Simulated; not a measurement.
**A series on the AlB2 structure: AgB2, Ga2Ag, In2Ag, Tl2Ag: table of relaxed lattice constants and trends, by script**

Wanted for a series on the AlB2 structure: AgB2, Ga2Ag, In2Ag, Tl2Ag: a table of relaxed lattice constants and trends.

All numbers are computed with an electronic-structure code, driven from Python. Level of theory: DFT r2SCAN, plane waves, PAW.

## 1. Starting point

AgB2 P6/mmm: The structure is hexagonal, space group P6/mmm (No. 191). Conventional cell: a = 3.230 Å, b = 3.230 Å, c = 3.553 Å, α = 90.00°, β = 90.00°, γ = 120.00°. Around Ag (site symmetry 6/mmm) lie 12 B at 2.58 Å. B (site symmetry -6m2) is surrounded by 3 B at 1.86 Å and 6 Ag at 2.58 Å.

Ga2Ag P6/mmm: Symmetry: P6/mmm, No. 191, hexagonal system. The conventional cell has a = 3.770 Å, b = 3.770 Å, c = 4.147 Å, α = 90.00°, β = 90.00°, γ = 120.00°. Ag (site symmetry 6/mmm) is surrounded by 12 Ga at 3.01 Å. Ga (site symmetry -6m2) has 3 Ga at 2.18 Å as nearest neighbours.

In2Ag P6/mmm: Symmetry: P6/mmm, No. 191, hexagonal system. The conventional cell has a = 4.050 Å, b = 4.050 Å, c = 4.455 Å, α = 90.00°, β = 90.00°, γ = 120.00°. Ag (site symmetry 6/mmm) has 12 In at 3.23 Å as nearest neighbours. Around In (site symmetry -6m2) lie 3 In at 2.34 Å.

Tl2Ag P6/mmm: It takes space group P6/mmm (No. 191, hexagonal). Conventional cell: a = 4.100 Å, b = 4.100 Å, c = 4.510 Å, α = 90.00°, β = 90.00°, γ = 120.00°. Ag (site symmetry 6/mmm) is surrounded by 12 Tl at 3.27 Å. Tl (site symmetry -6m2) has 3 Tl at 2.37 Å as nearest neighbours.

No structure file is read: the coordinates are typed or built in the script.

## 2. The code

File series_agb2.py:

```python
"""Element substitution on the AlB2 prototype."""

import warnings

import dft as az
import matplotlib.pyplot as plt
import numpy as np

SCF_TOL = 1e-07
FUNCTIONAL = "r2SCAN"
ECUT = 550
KSPACING = 0.27
OCCUPATIONS = "fermi_dirac"
SIGMA = 0.05


def alb2(first, second, a):
    return (
        az.Lattice.from_parameters(a, a, 1.1 * a, alpha=90, beta=90, gamma=120)
        .space_group(191)
        .atom(first, (0, 0, 0))
        .atom(second, (1 / 3, 2 / 3, 0.5))
    )


def solve(name, crystal):
    calc = (
        crystal.calculation()
        .scf(tolerance=SCF_TOL)
        .functional(FUNCTIONAL)
        .basis(ECUT)
        .kpoints(spacing=KSPACING)
        .occupations(OCCUPATIONS, width=SIGMA)
        .stress()
        .band_table()
    )
    calc = calc.relax(force_tolerance=0.03, max_steps=40, cell=True)
    return calc.run(threads=1)


def volume_per_atom(outcome):
    return abs(np.linalg.det(outcome.lattice.cell_ang)) / len(outcome.lattice.sites)

# the lattice constants below are starting guesses
warnings.simplefilter("ignore", az.DeckWarning)

phases = {}
phases["AgB2"] = alb2("Ag", "B", 3.23)
phases["Ga2Ag"] = alb2("Ag", "Ga", 3.77)
phases["In2Ag"] = alb2("Ag", "In", 4.05)
phases["Tl2Ag"] = alb2("Ag", "Tl", 4.1)

done = {}
for name, crystal in phases.items():
    done[name] = solve(name, crystal)
    print(f"{name}: {done[name].report['energy_sigma0_ev']:.4f} eV, {len(done[name].lattice.sites)} atoms")

rows = [(name, float(np.linalg.norm(o.lattice.cell_ang[0])), volume_per_atom(o)) for name, o in done.items()]
print("  compound       a (A)  V (A^3/atom)")
for row in rows:
    print(f"{str(row[0]):>10}  {row[1]:10.3f}  {row[2]:12.3f}")
plt.figure(figsize=(4.5, 3))
plt.bar([row[0] for row in rows], [row[1] for row in rows])
plt.ylabel("a (A)")
plt.tight_layout()
plt.savefig("series.png", dpi=100)
```

## 3. The input behind the calls

The engine receives this input (first run):

```yaml
crystal:
  lattice:
    a: 3.23
    b: 3.23
    c: 3.5530000000000004
    alpha: 90.0
    beta: 90.0
    gamma: 120.0
  space_group: 191
  atoms:
    - { symbol: Ag, position: [0.0, 0.0, 0.0] }
    - { symbol: B, position: [0.3333333333333333, 0.6666666666666666, 0.5] }
basis:
  ecutwfc: 550.0
kpoints:
  mp_grid:
    kspacing: 0.27
hamiltonian:
  xc: r2scan
scf:
  convergence:
    dr2_threshold: 1.0e-07
  occupations:
    method: fermi_dirac
    width: 0.05
relax:
  f_tol: 0.03
  max_steps: 40
  cell: {}
output:
  stress: true
  eigenvalues: true
```

## 4. The run

On the command line:

```
$ python series_agb2.py
```

The program printed:

```text
AgB2: -7915.4804 eV, 3 atoms
Ga2Ag: -15183.8901 eV, 3 atoms
In2Ag: -18827.0966 eV, 3 atoms
Tl2Ag: -30520.4293 eV, 3 atoms
  compound       a (A)  V (A^3/atom)
      AgB2       3.011        10.646
     Ga2Ag       4.277        18.662
     In2Ag       5.000        23.304
     Tl2Ag       5.566        26.291
```

Wall time 6.7 min (1 thread of Arm Neoverse V2, shared host); peak memory 0.77 GiB.

Lines on the test bed's own set-up are left out of the output.

## 5. The runs side by side

From the records of these 4 runs:

```tsv
run	system	energy (eV/atom)	final volume (Å³/atom)	SCF cycles in all	CPU time (s)
1	AgB2 (3 atoms)	-2638.4935	10.65	47	32
2	Ga2Ag (3 atoms)	-5061.2967	18.66	77	100
3	In2Ag (3 atoms)	-6275.6989	23.30	93	110
4	Tl2Ag (3 atoms)	-10173.4764	26.29	139	160
```

Energies are extrapolated to zero smearing width, as in the script. Totals carry meaning only in balanced differences at one level of theory.

## 6. How the relaxation of run 2 went

Relaxation path:

| step | E - E(step 1) (eV/cell) | largest force component (eV/Å) | pressure (GPa) | volume (Å³) |
| --- | --- | --- | --- | --- |
| 1 | 0.0000 | 0.0000 | 20.82 | 51.04 |
| 2 | -0.7244 | 0.0000 | 8.06 | 55.40 |
| 3 | -1.0404 | 0.0000 | 2.92 | 56.73 |
| 4 | -1.1565 | 0.0000 | 0.82 | 56.53 |
| 5 | -1.1851 | 0.0000 | 0.35 | 55.35 |
| 6 | -1.1862 | 0.0000 | 0.06 | 55.74 |
| 7 | -1.1829 | 0.0000 | -0.32 | 56.63 |
| 8 | -1.1866 | 0.0000 | -0.02 | 55.95 |
| 9 | -1.1866 | 0.0000 | -0.01 | 55.97 |
| 10 | -1.1912 | 0.0000 | 0.04 | 55.97 |
| 11 | -1.1912 | 0.0000 | 0.00 | 55.98 |
| 12 | -1.1912 | 0.0000 | 0.00 | 55.98 |

Step 1 is the start. Steps 10, 12 each repeat the geometry before them on a plane-wave basis chosen anew, so the energy can jump there without any move. Step 7 was tried and not accepted.

|  | before | after | change |
| --- | --- | --- | --- |
| a (Å) | 3.770 | 4.277 | +13.5 % |
| b (Å) | 3.770 | 4.277 | +13.5 % |
| c (Å) | 4.147 | 3.534 | -14.8 % |
| volume (Å³/atom) | 17.01 | 18.66 | +9.7 % |
| shortest distance (Å) | 2.177 | 2.469 | +13.5 % |
| space group (0.01 Å) | P6/mmm | P6/mmm | same |

Forces and stress were held to the start's 24 operations: a distortion of lower symmetry was not tested.

## 7. Path of the relaxation of run 4

Relaxation path:

```
step  E - E(step 1) (eV/cell)  largest force component (eV/Å)  pressure (GPa)  volume (Å³)
   1                   0.0000                          0.0000           40.82        65.66
   2                  -1.9366                          0.0000           21.32        72.19
   3                  -3.0332                          0.0000           10.13        77.31
   4                  -3.7040                          0.0000            5.11        80.12
   5                  -4.0714                          0.0000            2.30        81.31
   6                  -4.2866                          0.0000            0.91        80.79
   7                  -4.4303                          0.0000            0.49        79.07
   8                  -4.4926                          0.0000            0.82        76.85
   9                  -4.4982                          0.0000            0.64        77.08
  10                  -4.5177                          0.0000           -0.15        77.74
  11                  -4.5502                          0.0000            0.35        76.23
  12                  -4.5420                          0.0000            0.06        76.70
  13                  -4.5502                          0.0000           -0.38        77.25
  14                  -4.5509                          0.0000            0.03        76.66
  15                  -4.5510                          0.0000            0.00        76.70
  16                  -4.5949                          0.0000            0.98        76.70
  17                  -4.6047                          0.0000            0.31        78.20
  18                  -4.6054                          0.0000           -0.02        78.89
  19                  -4.6054                          0.0000            0.01        78.87
  20                  -4.6055                          0.0000            0.01        78.87
```

Step 1 is the start. Steps 16, 20 each repeat the geometry before them on a plane-wave basis chosen anew, so the energy can jump there without any move. Step 12 was tried and not accepted.

|  | before | after | change |
| --- | --- | --- | --- |
| a (Å) | 4.100 | 5.566 | +35.7 % |
| b (Å) | 4.100 | 5.566 | +35.7 % |
| c (Å) | 4.510 | 2.940 | -34.8 % |
| volume (Å³/atom) | 21.89 | 26.29 | +20.1 % |
| shortest distance (Å) | 2.367 | 2.940 | +24.2 % |
| space group (0.01 Å) | P6/mmm | P6/mmm | same |

Forces and stress were held to the start's 24 operations: a distortion of lower symmetry was not tested.

## 8. Results

| quantity | value |
| --- | --- |
| runs compared | 4 |
| AgB2 (run 1): relaxed volume, space group | 10.65 Å³/atom, P6/mmm |
| Ga2Ag (run 2): relaxed volume, space group | 18.66 Å³/atom, P6/mmm |
| In2Ag (run 3): relaxed volume, space group | 23.30 Å³/atom, P6/mmm |
| Tl2Ag (run 4): relaxed volume, space group | 26.29 Å³/atom, P6/mmm |

What this shows: From smallest to largest: AgB2 (10.65 Å³), Ga2Ag (18.66 Å³), In2Ag (23.30 Å³) and Tl2Ag (26.29 Å³). The largest is 147 % above the smallest. In run 2, the volume grew by 9.7 % over 8 moves, and the space group stayed P6/mmm. In run 4, the volume grew by 20.1 % over 16 moves, and the space group stayed P6/mmm. What to keep in mind:
- For the metals among these cells the mesh is coarse, so their volumes and pressures are rough.
- The program warned that this SCF threshold is loose for forces or stresses.
- Spin-orbit coupling, which matters for elements this heavy, is left out.
- The cells are built on a prototype by substitution; a member may or may not take this structure in nature. Whether this is the phase that is stable at ambient conditions was not tested.
